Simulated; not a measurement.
**NaB2: from a guess to a relaxed structure**

Aim: relax a trial structure of NaB2 and see where it ends.

Program: an electronic-structure code. Level of theory: DFT PBE, scalar-relativistic, plane waves, PAW. These are calculated values, not measurements.

1 further run of the same task is left out (it didn't finish).

## Step 1: The system as given

The structure is cubic, space group Fd-3m (No. 227). The conventional cell has a = 6.758 Å, b = 6.758 Å, c = 6.758 Å, α = 90.00°, β = 90.00°, γ = 90.00°. Na (site symmetry -43m) has 12 B at 2.80 Å and 4 Na at 2.93 Å as nearest neighbours. B (site symmetry -3m) has 6 B at 2.39 Å and 6 Na at 2.80 Å as nearest neighbours.

Coordinates:

```
CELL_PARAMETERS angstrom
0.00000 3.37913 3.37913
3.37913 0.00000 3.37913
3.37913 3.37913 0.00000
ATOMIC_POSITIONS crystal
Na 0.00000 0.00000 0.00000
Na 0.25000 0.25000 0.25000
B 0.62500 0.62500 0.62500
B 0.12500 0.62500 0.62500
B 0.62500 0.62500 0.12500
B 0.62500 0.12500 0.62500
```

A structure generator made this guess: species swapped into a database cell of HfV2 (Fd-3m, No. 227), with Na on the Hf sites and B on the V sites. Lengths come from tabulated atomic sizes and are only a guess.

## Step 2: A first look at the guess

input.yaml

```yaml
crystal:
  lattice:
    - [0.0, 3.37913078, 3.37913078]
    - [3.37913078, 0.0, 3.37913078]
    - [3.37913078, 3.37913078, 0.0]
  atoms:
    - { symbol: Na, position: [0.0, 0.0, 0.0] }
    - { symbol: Na, position: [0.25, 0.25, 0.25] }
    - { symbol: B, position: [0.625, 0.625, 0.625] }
    - { symbol: B, position: [0.125, 0.625, 0.625] }
    - { symbol: B, position: [0.625, 0.625, 0.125] }
    - { symbol: B, position: [0.625, 0.125, 0.625] }
basis:
  ecutwfc: 420
kpoints:
  mp_grid: { grid: [4, 4, 4] }
hamiltonian:
  xc: pbe
scf:
  occupations: { method: gaussian, width: 0.1 }
  lower_state_search: "off"
output:
  forces: true
  stress: true
  eigenvalues: true
```

Command:

```console
> dft run input.yaml --threads 1 --pin off --max-ram 2560MiB --backend cpu --events-out ev --progress --plain --runs-dir out
```

The program printed, shortened:

```text
[...]
SCF converged after 6 iterations
Free energy (F): -3587.745025 eV
[...]
E sigma→0 (E₀):  -3587.740206 eV
Entropy (-TS):   -0.009639 eV (-1.606 meV/atom)
Fermi energy:    5.487665 eV
[...]
--- Forces (eV/Å), atoms counted from 1 ---
  atom   1  Na    -0.00000000    -0.00000000     0.00000000
  atom   2  Na    -0.00000000     0.00000000     0.00000000
  atom   3  B      0.00000000    -0.00000000     0.00000000
  atom   4  B      0.00000000    -0.00000000     0.00000000
  atom   5  B      0.00000000    -0.00000000     0.00000000
  atom   6  B      0.00000000    -0.00000000     0.00000000
[...]
--- Stress (GPa, compression-positive) ---
      -18.897029       0.000000       0.000000
        0.000000     -18.897029       0.000000
       -0.000000      -0.000000     -18.897029
  P = ⅓ Tr σ = -18.8970 GPa (-188.970 kbar)
--- Band table (eV; the first three rows and the last of 8) ---
  k-point 0: bands = ["-46.0103", "-45.9792", "-17.9803", "-17.9803", "-17.9803", "-17.8886", "-17.8886", "-17.8886", "-4.9172", "0.9771", "3.1023", "3.1023", "3.1023", "3.2709", "3.2709", "3.2709", "5.1954", "5.1954", "9.5480", "12.2771", "12.2771"]
[...]
```

Run time: 0.88 s. Hardware: 1 thread of Arm Neoverse V2, shared host; peak memory 0.28 GiB.

Read-out: pressure -18.9 GPa, largest force 0.00 eV/Å, gap on this mesh none (metal). A guess like this is first relaxed loosely on the coarse mesh.

## Step 3: A loose first relaxation

Edit input.yaml of step 2 so:

```diff
@@ -25 +25,6 @@
   eigenvalues: true
+relax:
+  adjacent_minimum: "off"
+  f_tol: 0.04
+  max_steps: 70
+  cell: { stress_tol: 0.4 }
```

Command:

```console
> dft run input.yaml --threads 1 --pin off --max-ram 2560MiB --backend cpu --events-out ev --progress --plain --runs-dir out
```

The program printed:

```text
Warning: RAYON_NUM_THREADS=1 ignored (pool sized by the plan → 1); use --threads N
Engine: dft, aarch64-unknown-linux-gnu
Pseudopotentials: kind: paw
Pseudopotential: Na, paw, valence charge 9, recommended cutoff 420 eV (normal), Na.paw
Pseudopotential: B, paw, valence charge 3, recommended cutoff 420 eV (normal), B.paw
Functional definition: PBE
  parameter kappa = 0.804
  parameter beta = 0.06672455060314922
  exchange = pbe_x(kappa = kappa, mu = beta*pi^2/3)
  correlation = pbe_c(beta = beta)
Crystal: 6 atoms, lattice volume = 77.169 Å³
Basis set: ecut = 420 eV, 1459 PW (Γ), exchange–correlation on 64×64×64 points (8 copies of the dense FFT grid, shifted against one another)
Bands: 21, of which v1, the nominal top of the filled ones, is band 15 counted from 1 (14 counted from 0)
Symmetry: 48 space group operations
Space group: Fd-3m (ITA 227), of the structure as read, at distance tolerance 4.3e-5 Å
k-points: 8 of 64
Non-local potential: Na, projectors of the file, l = 0: 3, l = 1: 2, l = 2: 1
Non-local potential: B, projectors of the file, l = 0: 2, l = 1: 2, l = 2: 1
PAW form: soft (Blöchl's): semilocal exchange-correlation on the pseudo side does not see the compensation charge
PAW one-centre angular grid: Na, 110 points (default); XC on 64 Gauss nodes
PAW one-centre angular grid: B, 110 points (default); XC on 64 Gauss nodes
Initial density: superposition of atomic densities (neutral atoms: chi_scale 0, normalization atom), corrected by the library's trained network
Initial wavefunctions: pseudopotential atomic-orbital guess
Functional: x = pbe(κ = 0.804, μ = 0.2195149727645171), c = pbe(β = 0.06672455060314922)
SCF iter   1: F=—  HF=-3587.744250 eV  |F-HF|=—  |Δ(HF+E_count)|=         —  Δρ=1.38e-3  dr2=1.10e-3  ethr=1.77e-3  ⟨swp⟩=4.9  Hψ=679  notcnv=0
preconditioner: auto → none  [insulator: Δε(μ)=0.224 eV  Ē_g=7.231 eV  σ=0.100 eV  W_gap=0.88  n_scr=14 (ndim 8)  ℏωp=15.8 eV  f_vac=0.000  D(μ)=2.01/eV (n_scr^D=14)  ε∞_Penn≈5.8]
SCF iter   2: F=—  HF=-3587.744605 eV  |F-HF|=—  |Δ(HF+E_count)|=   3.55e-4  Δρ=6.22e-4  dr2=1.46e-4  ethr=3.68e-6  ⟨swp⟩=2.0  Hψ=338  notcnv=0
SCF iter   3: F=—  HF=-3587.744975 eV  |F-HF|=—  |Δ(HF+E_count)|=   3.69e-4  Δρ=1.65e-4  dr2=1.09e-5  ethr=4.85e-7  ⟨swp⟩=2.4  Hψ=238  notcnv=0
SCF iter   4: F=—  HF=-3587.745025 eV  |F-HF|=—  |Δ(HF+E_count)|=   5.00e-5  Δρ=2.00e-5  dr2=1.99e-7  ethr=3.62e-8  ⟨swp⟩=2.0  Hψ=267  notcnv=0
iter 5 did not close the SCF: its close was put off for the readings that it lacked (scf_convergence_deferred on its scf_iter line)
SCF iter   5: F=-3587.745025 eV  HF=-3587.745025 eV  |F-HF|=3.59e-9  |Δ(HF+E_count)|=   3.69e-7  Δρ=5.62e-6  dr2=1.88e-8  ethr=6.62e-10  ⟨swp⟩=2.0  Hψ=219  notcnv=0
SCF iter   6: F=-3587.745025 eV  HF=-3587.745025 eV  |F-HF|=2.69e-10  |Δ(HF+E_count)|=   7.53e-9  Δρ=1.00e-6  dr2=5.15e-10  ethr=6.28e-11  ⟨swp⟩=3.5  Hψ=583  notcnv=0
SCF 1 converged in 6 iterations: F = -3587.745025 eV  dr2 = 5.15e-10
relax step   1: F+E_penalty+E_count = -3587.74502489 eV  Δ(F+E_penalty+E_count) = +0.000e0 eV  max|allowed force component| = 5.397e-18 eV/Å  Δτ_max = 0.0000 Å  P = -18.897 GPa  Ω = 77.169 Å³  (6 SCF iters, dr2 threshold 1.00e-7 eV, accepted)
Crystal: 6 atoms, lattice volume = 66.425 Å³
Basis set: ecut = 420 eV, 1291 PW (Γ), exchange–correlation on 64×64×64 points (8 copies of the dense FFT grid, shifted against one another)
Initial density: handed on by an earlier stage of this run
Initial wavefunctions: those handed on with the density
iter 1 solved again at ethr=4.10e-5 eV; its pass at ethr=3.10e-3 eV (dr2=1.23e-2 eV) is discarded
SCF iter   1: F=—  HF=-3588.909698 eV  |F-HF|=—  |Δ(HF+E_count)|=         —  Δρ=3.89e-3  dr2=1.24e-2  ethr=4.10e-5  ⟨swp⟩=1.0  Hψ=943  notcnv=0
preconditioner: auto → none  [insulator: Δε(μ)=0.341 eV  Ē_g=8.107 eV  σ=0.100 eV  W_gap=0.98  n_scr=14 (ndim 8)  ℏωp=17.0 eV  f_vac=0.000  D(μ)=0.24/eV (n_scr^D=0)  ε∞_Penn≈5.4]
SCF iter   2: F=—  HF=-3588.904993 eV  |F-HF|=—  |Δ(HF+E_count)|=   4.71e-3  Δρ=1.62e-3  dr2=1.20e-3  ethr=4.10e-5  ⟨swp⟩=2.0  Hψ=218  notcnv=0
SCF iter   3: F=—  HF=-3588.904660 eV  |F-HF|=—  |Δ(HF+E_count)|=   3.33e-4  Δρ=3.69e-4  dr2=4.61e-5  ethr=3.99e-6  ⟨swp⟩=2.1  Hψ=220  notcnv=0
SCF iter   4: F=—  HF=-3588.904653 eV  |F-HF|=—  |Δ(HF+E_count)|=   7.13e-6  Δρ=6.48e-5  dr2=1.48e-6  ethr=1.54e-7  ⟨swp⟩=2.0  Hψ=273  notcnv=0
SCF iter   5: F=-3588.904653 eV  HF=-3588.904653 eV  |F-HF|=4.13e-8  |Δ(HF+E_count)|=   3.80e-7  Δρ=1.50e-5  dr2=6.52e-8  ethr=2.00e-9  ⟨swp⟩=5.0  Hψ=763  notcnv=0
SCF 2 converged in 5 iterations: F = -3588.904653 eV  dr2 = 6.52e-8
relax step   2: F+E_penalty+E_count = -3588.90465304 eV  Δ(F+E_penalty+E_count) = -1.160e0 eV  max|allowed force component| = 1.764e-17 eV/Å  Δτ_max = 0.0000 Å  P = -14.498 GPa  Ω = 66.425 Å³  energy of the carried Pulay correction = +6.750e-3 eV  (5 SCF iters, dr2 threshold 6.00e-7 eV, accepted)
Crystal: 6 atoms, lattice volume = 56.724 Å³
Basis set: ecut = 420 eV, 1067 PW (Γ), exchange–correlation on 64×64×64 points (8 copies of the dense FFT grid, shifted against one another)
iter 1 solved again at ethr=1.42e-4 eV; its pass at ethr=3.10e-3 eV (dr2=4.25e-2 eV) is discarded
SCF iter   1: F=—  HF=-3589.506480 eV  |F-HF|=—  |Δ(HF+E_count)|=         —  Δρ=6.73e-3  dr2=4.27e-2  ethr=1.42e-4  ⟨swp⟩=1.0  Hψ=953  notcnv=0
preconditioner: auto → none  [insulator: Δε(μ)=0.335 eV  Ē_g=17.513 eV  σ=0.100 eV  W_gap=0.98  n_scr=14 (ndim 8)  ℏωp=25.1 eV  f_vac=0.000  D(μ)=0.18/eV (n_scr^D=0)  ε∞_Penn≈3.1]
SCF iter   2: F=—  HF=-3589.488124 eV  |F-HF|=—  |Δ(HF+E_count)|=   1.84e-2  Δρ=2.47e-3  dr2=2.86e-3  ethr=1.42e-4  ⟨swp⟩=2.0  Hψ=256  notcnv=0
SCF iter   3: F=—  HF=-3589.486880 eV  |F-HF|=—  |Δ(HF+E_count)|=   1.24e-3  Δρ=6.34e-4  dr2=1.34e-4  ethr=9.53e-6  ⟨swp⟩=2.1  Hψ=220  notcnv=0
SCF iter   4: F=—  HF=-3589.486861 eV  |F-HF|=—  |Δ(HF+E_count)|=   1.90e-5  Δρ=1.11e-4  dr2=3.09e-6  ethr=4.46e-7  ⟨swp⟩=2.2  Hψ=291  notcnv=0
SCF iter   5: F=-3589.486861 eV  HF=-3589.486861 eV  |F-HF|=9.34e-8  |Δ(HF+E_count)|=   4.22e-7  Δρ=2.27e-5  dr2=1.12e-7  ethr=2.00e-9  ⟨swp⟩=5.2  Hψ=767  notcnv=0
SCF 3 converged in 5 iterations: F = -3589.486861 eV  dr2 = 1.12e-7
relax step   3: F+E_penalty+E_count = -3589.48686141 eV  Δ(F+E_penalty+E_count) = -5.822e-1 eV  max|allowed force component| = 1.812e-17 eV/Å  Δτ_max = 0.0000 Å  P = -2.668 GPa  Ω = 56.724 Å³  energy of the carried Pulay correction = +1.378e-2 eV  (5 SCF iters, dr2 threshold 6.00e-7 eV, accepted)
Crystal: 6 atoms, lattice volume = 54.918 Å³
iter 1 solved again at ethr=1.12e-5 eV; its pass at ethr=3.10e-3 eV (dr2=3.36e-3 eV) is discarded
SCF iter   1: F=—  HF=-3589.499660 eV  |F-HF|=—  |Δ(HF+E_count)|=         —  Δρ=1.83e-3  dr2=3.33e-3  ethr=1.12e-5  ⟨swp⟩=1.6  Hψ=863  notcnv=0
preconditioner: auto → none  [insulator: Δε(μ)=0.314 eV  Ē_g=17.798 eV  σ=0.100 eV  W_gap=0.97  n_scr=14 (ndim 8)  ℏωp=25.5 eV  f_vac=0.000  D(μ)=0.25/eV (n_scr^D=0)  ε∞_Penn≈3.1]
SCF iter   2: F=—  HF=-3589.498260 eV  |F-HF|=—  |Δ(HF+E_count)|=   1.40e-3  Δρ=6.37e-4  dr2=1.98e-4  ethr=1.11e-5  ⟨swp⟩=2.0  Hψ=220  notcnv=0
SCF iter   3: F=—  HF=-3589.498182 eV  |F-HF|=—  |Δ(HF+E_count)|=   7.77e-5  Δρ=1.71e-4  dr2=1.01e-5  ethr=6.61e-7  ⟨swp⟩=2.1  Hψ=220  notcnv=0
SCF iter   4: F=-3589.498180 eV  HF=-3589.498180 eV  |F-HF|=2.82e-8  |Δ(HF+E_count)|=   2.21e-6  Δρ=3.02e-5  dr2=2.22e-7  ethr=2.00e-9  ⟨swp⟩=6.0  Hψ=803  notcnv=0
SCF 4 converged in 4 iterations: F = -3589.498180 eV  dr2 = 2.22e-7
relax step   4: F+E_penalty+E_count = -3589.49817992 eV  Δ(F+E_penalty+E_count) = -1.132e-2 eV  max|allowed force component| = 2.043e-17 eV/Å  Δτ_max = 0.0000 Å  P = +1.017 GPa  Ω = 54.918 Å³  energy of the carried Pulay correction = +1.520e-2 eV  (4 SCF iters, dr2 threshold 6.00e-7 eV, accepted)
Crystal: 6 atoms, lattice volume = 55.383 Å³
iter 1 solved again at ethr=8.30e-7 eV; its pass at ethr=3.10e-3 eV (dr2=2.49e-4 eV) is discarded
SCF iter   1: F=—  HF=-3589.499392 eV  |F-HF|=—  |Δ(HF+E_count)|=         —  Δρ=4.88e-4  dr2=2.48e-4  ethr=8.30e-7  ⟨swp⟩=2.8  Hψ=899  notcnv=0
preconditioner: auto → none  [insulator: Δε(μ)=0.318 eV  Ē_g=17.799 eV  σ=0.100 eV  W_gap=0.97  n_scr=14 (ndim 8)  ℏωp=25.4 eV  f_vac=0.000  D(μ)=0.24/eV (n_scr^D=0)  ε∞_Penn≈3.0]
SCF iter   2: F=—  HF=-3589.499292 eV  |F-HF|=—  |Δ(HF+E_count)|=   1.00e-4  Δρ=1.63e-4  dr2=1.36e-5  ethr=8.28e-7  ⟨swp⟩=2.0  Hψ=220  notcnv=0
SCF iter   3: F=—  HF=-3589.499286 eV  |F-HF|=—  |Δ(HF+E_count)|=   6.06e-6  Δρ=4.34e-5  dr2=7.11e-7  ethr=4.54e-8  ⟨swp⟩=2.2  Hψ=231  notcnv=0
SCF iter   4: F=-3589.499285 eV  HF=-3589.499285 eV  |F-HF|=7.50e-9  |Δ(HF+E_count)|=   2.37e-7  Δρ=8.78e-6  dr2=1.95e-8  ethr=2.00e-9  ⟨swp⟩=4.9  Hψ=648  notcnv=0
SCF 5 converged in 4 iterations: F = -3589.499285 eV  dr2 = 1.95e-8
relax step   5: F+E_penalty+E_count = -3589.49928542 eV  Δ(F+E_penalty+E_count) = -1.105e-3 eV  max|allowed force component| = 1.850e-17 eV/Å  Δτ_max = 0.0000 Å  P = +0.008 GPa  Ω = 55.383 Å³  energy of the carried Pulay correction = +1.483e-2 eV  (4 SCF iters, dr2 threshold 6.00e-7 eV, accepted)
Basis set: ecut = 420 eV, 1067 PW (Γ), exchange–correlation on 60×60×60 points (8 copies of the dense FFT grid, shifted against one another)
Initial wavefunctions: pseudopotential atomic-orbital guess (no wavefunctions were taken with the density)
iter 1 solved again at ethr=7.31e-8 eV; its pass at ethr=3.10e-3 eV (dr2=2.19e-5 eV) is discarded
SCF iter   1: F=—  HF=-3589.492020 eV  |F-HF|=—  |Δ(HF+E_count)|=         —  Δρ=3.99e-4  dr2=9.23e-6  ethr=7.31e-8  ⟨swp⟩=2.5  Hψ=1124  notcnv=0
preconditioner: auto → none  [insulator: Δε(μ)=0.319 eV  Ē_g=17.788 eV  σ=0.100 eV  W_gap=0.97  n_scr=14 (ndim 8)  ℏωp=25.4 eV  f_vac=0.000  D(μ)=0.23/eV (n_scr^D=0)  ε∞_Penn≈3.0]
SCF iter   2: F=—  HF=-3589.492062 eV  |F-HF|=—  |Δ(HF+E_count)|=   4.21e-5  Δρ=1.97e-4  dr2=2.24e-6  ethr=3.08e-8  ⟨swp⟩=2.2  Hψ=272  notcnv=0
SCF iter   3: F=—  HF=-3589.492086 eV  |F-HF|=—  |Δ(HF+E_count)|=   2.40e-5  Δρ=2.77e-5  dr2=7.25e-8  ethr=7.47e-9  ⟨swp⟩=2.0  Hψ=226  notcnv=0
SCF iter   4: F=-3589.492086 eV  HF=-3589.492086 eV  |F-HF|=3.39e-10  |Δ(HF+E_count)|=   2.24e-7  Δρ=1.83e-6  dr2=7.75e-10  ethr=1.28e-11  ⟨swp⟩=3.0  Hψ=661  notcnv=0
SCF 6 converged in 4 iterations: F = -3589.492086 eV  dr2 = 7.75e-10
relax step   6: F+E_penalty+E_count = -3589.49208613 eV  Δ(F+E_penalty+E_count) = +7.199e-3 eV  max|allowed force component| = 2.005e-17 eV/Å  Δτ_max = 0.0000 Å  P = -0.104 GPa  Ω = 55.383 Å³  stress off target by 1.04e-1 GPa  SCF on the basis re-selected at this cell (its energy is not comparable with the rows above)  (4 SCF iters)
basis re-selected at this cell: Δ(F+E_penalty+E_count) = +7.199e-3 eV, ΔP = -0.113 GPa vs the last step (what re-selecting the basis moved, of the pressure what is left beyond the Pulay correction that the steps carried, after the strain that the cell walked since its last selection, with what the two solves' SCF thresholds leave and, on support functions, any second-order correction that the steps lacked; it is no measure of the basis error at this ecutwfc). The dense FFT grid was sized anew with the basis: this SCF ran on 30×30×30 points, the steps before it on 32×32×32, so part of this shift can come from that change (see relax.cell in the input reference). This SCF's stress stands 1.04e-1 GPa from its target on what of the cell is left free (relax.cell.stress_tol is 4.00e-1 GPa) and its largest allowed force component is 2.00e-17 eV/Å (relax.f_tol is 4.00e-2 eV/Å): within both
SCF converged after 4 iterations
Free energy (F): -3589.492086 eV
Harris-Foulkes:  -3589.492086 eV  (|F-HF|=3.39e-10)
Internal energy: -3589.490917 eV  (E = F + TS)
E sigma→0 (E₀):  -3589.491502 eV
Entropy (-TS):   -0.001169 eV (-0.195 meV/atom)
Fermi energy:    8.952854 eV
--- Per-component energies (eV) ---
  E_band       = -289.832063
  E_kinetic    = 422.063807
  E_local      = -2365.518876  (includes V_loc(G=0)·N_el)
  E_nonlocal   = 279.166871
  E_hartree    = 855.084066
  E_xc         = -202.956843
  E_vxc        = -248.480369  (∫ρ·V_xc dr)
  E_paw        = -839.053346  (= ΣΔE_a)
  E_vpaw       = -87.231573  (= ΣTr[D̂ρ^β])
  E_aug_tail   = -0.000077  (compensation charges beyond the density's cutoff)
  E_ewald      = -1738.276519
  E_smearing   = -0.001169  (= −TS)
  E_closure    = -0.000000  (closes the sum)
  Σ components = -3589.492086   (vs F -3589.492086, Δ=0.00e0)
--- Forces (eV/Å), atoms counted from 1 ---
  atom   1  Na     0.00000000     0.00000000     0.00000000
  atom   2  Na    -0.00000000    -0.00000000     0.00000000
  atom   3  B      0.00000000    -0.00000000     0.00000000
  atom   4  B      0.00000000    -0.00000000    -0.00000000
  atom   5  B      0.00000000    -0.00000000    -0.00000000
  atom   6  B      0.00000000     0.00000000    -0.00000000
  max |Σ_I F_I| component: 4.63e-18 eV/Å
--- Stress (GPa, compression-positive) ---
       -0.104433      -0.000000      -0.000000
       -0.000000      -0.104433       0.000000
       -0.000000      -0.000000      -0.104433
  P = ⅓ Tr σ = -0.1044 GPa (-1.044 kbar)
--- Band table (eV; the first three rows and the last of 8) ---
  k-point 0: bands = ["-42.5541", "-42.4440", "-14.5861", "-14.5861", "-14.5861", "-14.3714", "-14.3714", "-14.3714", "-3.5673", "2.7208", "5.8107", "5.8107", "5.8107", "7.3343", "7.3343", "7.3343", "8.2044", "8.2044", "14.3290", "17.1010", "17.1010"]
  k-point 1: bands = ["-42.5424", "-42.4554", "-14.6188", "-14.6120", "-14.6120", "-14.3650", "-14.3485", "-14.3485", "-2.9839", "1.4996", "4.3918", "5.4599", "5.4599", "6.9589", "6.9589", "9.5182", "9.5182", "10.0926", "15.6214", "16.3614", "16.3614"]
  k-point 2: bands = ["-42.5263", "-42.4713", "-14.6537", "-14.6339", "-14.6339", "-14.3554", "-14.3294", "-14.3294", "-1.9327", "-0.1625", "3.9630", "5.2307", "5.2307", "6.6716", "6.6716", "11.5829", "11.5829", "12.6871", "13.6404", "13.6404", "15.4631"]
  k-point 7: bands = ["-42.4987", "-42.4987", "-14.6914", "-14.6914", "-14.4933", "-14.4933", "-14.2924", "-14.2924", "-0.8070", "-0.8070", "2.9250", "2.9250", "7.1355", "7.1355", "8.7840", "8.7840", "12.4688", "12.4688", "14.4657", "14.4657", "17.1860"]
--- Relaxed structure (5 steps of the walk, 5 accepted, 1 SCFs on fresh bases) ---
  F+E_penalty+E_count = -3589.49208613 eV   max|allowed force component| = 2.005e-17 eV/Å   (the final SCF, on the basis selected at the relaxed cell)
  cell:  # Å, volume = 55.3830 Å³
    - [-2.1655331215270074e-34, 3.0253952149742096, 3.0253952149742096]
    - [3.0253952149742096, -2.4203017080790234e-34, 3.0253952149742096]
    - [3.0253952149742096, 3.0253952149742096, -9.935975464146402e-34]
  atoms:
    - { symbol: Na, position: [9.453251063734244e-34, -1.2333419642024101e-33, -2.717273189747055e-34] }
    - { symbol: Na, position: [0.24999999999999997, 0.24999999999999997, 0.24999999999999997] }
    - { symbol: B, position: [0.6249999999999999, 0.6249999999999999, 0.6249999999999999] }
    - { symbol: B, position: [0.1250000000000001, 0.6249999999999999, 0.6249999999999999] }
    - { symbol: B, position: [0.6249999999999999, 0.6249999999999999, 0.1250000000000001] }
    - { symbol: B, position: [0.6249999999999999, 0.1250000000000001, 0.6249999999999999] }
```

It took 4.9 s on 1 thread of Arm Neoverse V2, shared host; peak memory 0.3 GiB.

Step by step:

| step | energy from step 1 (eV/cell) | largest force component (eV/Å) | pressure (GPa) | volume (Å³) |
| --- | --- | --- | --- | --- |
| 1 | 0.0000 | 0.0000 | -18.90 | 77.17 |
| 2 | -1.1596 | 0.0000 | -14.50 | 66.42 |
| 3 | -1.7418 | 0.0000 | -2.67 | 56.72 |
| 4 | -1.7532 | 0.0000 | 1.02 | 54.92 |
| 5 | -1.7543 | 0.0000 | 0.01 | 55.38 |
| 6 | -1.7471 | 0.0000 | -0.10 | 55.38 |

Step 1 is the start. Step 6 repeats the geometry before it on a plane-wave basis chosen anew for that cell, so its energy need not be comparable with the rows above.

Lengths and angles in the start's conventional setting:

|  | before | after | change |
| --- | --- | --- | --- |
| a (Å) | 6.758 | 6.051 | -10.5 % |
| b (Å) | 6.758 | 6.051 | -10.5 % |
| c (Å) | 6.758 | 6.051 | -10.5 % |
| volume (Å³/atom) | 12.86 | 9.23 | -28.2 % |
| shortest distance (Å) | 2.389 | 2.139 | -10.5 % |
| space group (0.01 Å) | Fd-3m | Fd-3m | same |

The run keeps the 48 symmetry operations of the start, so it could not have lowered the symmetry.

## Step 4: Another rough relaxation

The end of the coarse run is made exact in the group found at a tolerance of 0.06 Å and reduced to its primitive cell.

input.yaml

```yaml
crystal:
  lattice:
    - [0.0, 3.025395215, 3.025395215]
    - [3.025395215, 0.0, 3.025395215]
    - [3.025395215, 3.025395215, 0.0]
  atoms:
    - { symbol: Na, position: [0.5, 0.5, 0.5] }
    - { symbol: Na, position: [0.75, 0.75, 0.75] }
    - { symbol: B, position: [0.125, 0.125, 0.125] }
    - { symbol: B, position: [0.625, 0.125, 0.125] }
    - { symbol: B, position: [0.125, 0.125, 0.625] }
    - { symbol: B, position: [0.125, 0.625, 0.125] }
basis:
  ecutwfc: 420
kpoints:
  mp_grid: { grid: [6, 6, 6] }
hamiltonian:
  xc: pbe
scf:
  occupations: { method: gaussian, width: 0.1 }
  lower_state_search: "off"
output:
  forces: true
  stress: true
  eigenvalues: true
relax:
  adjacent_minimum: "off"
  f_tol: 0.04
  max_steps: 70
  cell: { stress_tol: 0.4 }
```

Command:

```console
> dft run input.yaml --threads 1 --pin off --max-ram 2560MiB --backend cpu --events-out ev --progress --plain --runs-dir out
```

The program printed, shortened:

```text
[...]
relax step   4: F+E_penalty+E_count = -3589.64564011 eV  Δ(F+E_penalty+E_count) = -9.585e-4 eV  max|allowed force component| = 2.313e-17 eV/Å  Δτ_max = 0.0000 Å  P = +0.041 GPa  Ω = 56.195 Å³  stress off target by 4.06e-2 GPa  SCF on the basis re-selected at this cell (its energy is not [...]
SCF converged after 4 iterations
Free energy (F): -3589.645640 eV
[...]
E sigma→0 (E₀):  -3589.641759 eV
Entropy (-TS):   -0.007763 eV (-1.294 meV/atom)
Fermi energy:    8.777685 eV
[...]
--- Forces (eV/Å), atoms counted from 1 ---
  atom   1  Na    -0.00000000    -0.00000000    -0.00000000
  atom   2  Na     0.00000000     0.00000000     0.00000000
  atom   3  B      0.00000000    -0.00000000     0.00000000
  atom   4  B      0.00000000    -0.00000000    -0.00000000
  atom   5  B     -0.00000000    -0.00000000    -0.00000000
[...]
        0.040626       0.000000      -0.000000
       -0.000000       0.040626       0.000000
       -0.000000      -0.000000       0.040626
  P = ⅓ Tr σ = 0.0406 GPa (0.406 kbar)
--- Band table (eV; the first three rows and the last of 16) ---
[... band rows left out ...]
[...]
--- Relaxed structure (3 steps of the walk, 3 accepted, 1 SCFs on fresh bases) ---
  F+E_penalty+E_count = -3589.64564011 eV   max|allowed force component| = 2.313e-17 eV/Å   (the final SCF, on the basis selected at the relaxed cell)
  cell:  # Å, volume = 56.1946 Å³
    - [2.929838918914964e-34, 3.0401019779367644, 3.0401019779367644]
    - [3.0401019779367644, 7.70675019975458e-34, 3.0401019779367644]
    - [3.0401019779367644, 3.0401019779367644, 7.069828695642631e-34]
  atoms:
    - { symbol: Na, position: [0.5, 0.5, 0.5] }
    - { symbol: Na, position: [0.75, 0.75, 0.75] }
    - { symbol: B, position: [0.125, 0.125, 0.125] }
    - { symbol: B, position: [0.625, 0.125, 0.125] }
    - { symbol: B, position: [0.125, 0.125, 0.625] }
    - { symbol: B, position: [0.125, 0.625, 0.125] }
```

It took 3.9 s on 1 thread of Arm Neoverse V2, shared host; peak memory 0.3 GiB.

(Continued in part 2 of 2.)
